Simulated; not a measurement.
# C4H8OSi: the cost of one run

Method: RKS PBE0-D4/STO-3G.

## 1. The system as given

Bond lengths: O1–Si2 1.653 Å, Si2–C3 1.863 Å, C3–C4 1.430 Å, C4–C5 1.467 Å, C3–C6 1.535 Å, C5–C6 1.530 Å, O1–H7 0.978 Å, Si2–H8 1.475 Å, Si2–H9 1.460 Å, C4–H10 1.110 Å, C5–H11 1.120 Å, C5–H12 1.099 Å, C6–H13 1.132 Å, C6–H14 1.071 Å. Angles (14 of 25 angles, heavy atoms first): O1–Si2–C3 109.6°, Si2–C3–C4 136.2°, Si2–C3–C6 133.7°, C4–C3–C6 90.0°, C3–C4–C5 93.8°, C4–C5–C6 88.8°, C3–C6–C5 87.3°, O1–Si2–H8 108.6°, O1–Si2–H9 110.1°, C3–Si2–H8 108.8°, C3–Si2–H9 108.3°, Si2–O1–H7 114.4°, C3–C4–H10 128.9°, C5–C4–H10 137.0°.

Structure file:

```xyz
14

O    -2.3769   -1.4350    1.0490
Si   -1.6317   -1.1212   -0.3929
C    -0.0832   -0.1296   -0.0949
C     0.9311   -0.0754    0.9122
C     1.7005    0.9649    0.2209
C     0.6623    0.9421   -0.9028
H    -2.0118   -0.9405    1.8091
H    -1.2610   -2.4033   -1.0204
H    -2.5156   -0.3414   -1.2541
H     0.9764   -0.6073    1.8853
H     1.7529    1.9372    0.7745
H     2.7281    0.6752   -0.0382
H     0.0725    1.8936   -1.0710
H     1.0434    0.6116   -1.8480
```

## 2. Relaxing the start

input.yaml reads:

```yaml
crystal:
  periodic: [false, false, false]
  atoms:
    - { symbol: O, position_ang: [-2.3769, -1.435, 1.049] }
    - { symbol: Si, position_ang: [-1.6317, -1.1212, -0.3929] }
    - { symbol: C, position_ang: [-0.0832, -0.1296, -0.0949] }
    - { symbol: C, position_ang: [0.9311, -0.0754, 0.9122] }
    - { symbol: C, position_ang: [1.7005, 0.9649, 0.2209] }
    - { symbol: C, position_ang: [0.6623, 0.9421, -0.9028] }
    - { symbol: H, position_ang: [-2.0118, -0.9405, 1.8091] }
    - { symbol: H, position_ang: [-1.261, -2.4033, -1.0204] }
    - { symbol: H, position_ang: [-2.5156, -0.3414, -1.2541] }
    - { symbol: H, position_ang: [0.9764, -0.6073, 1.8853] }
    - { symbol: H, position_ang: [1.7529, 1.9372, 0.7745] }
    - { symbol: H, position_ang: [2.7281, 0.6752, -0.0382] }
    - { symbol: H, position_ang: [0.0725, 1.8936, -1.071] }
    - { symbol: H, position_ang: [1.0434, 0.6116, -1.848] }
basis:
  gaussian: { orbitals: STO-3G }
hamiltonian:
  xc: pbe0
  dispersion: d4
relax:
  f_tol: 0.02
  max_steps: 40
scf:
  lower_state_search: "off"
output:
  orbitals: {}
```

Started as:

```sh
dft run input.yaml --threads 1 --pin off --max-ram 2048MiB --backend cpu --events-out ev --progress --plain --runs-dir out
```

Q: Estimate wall time and peak memory on 1 thread of Arm Neoverse V1, shared host.

About 32 s, with a peak of 0.12 GiB.
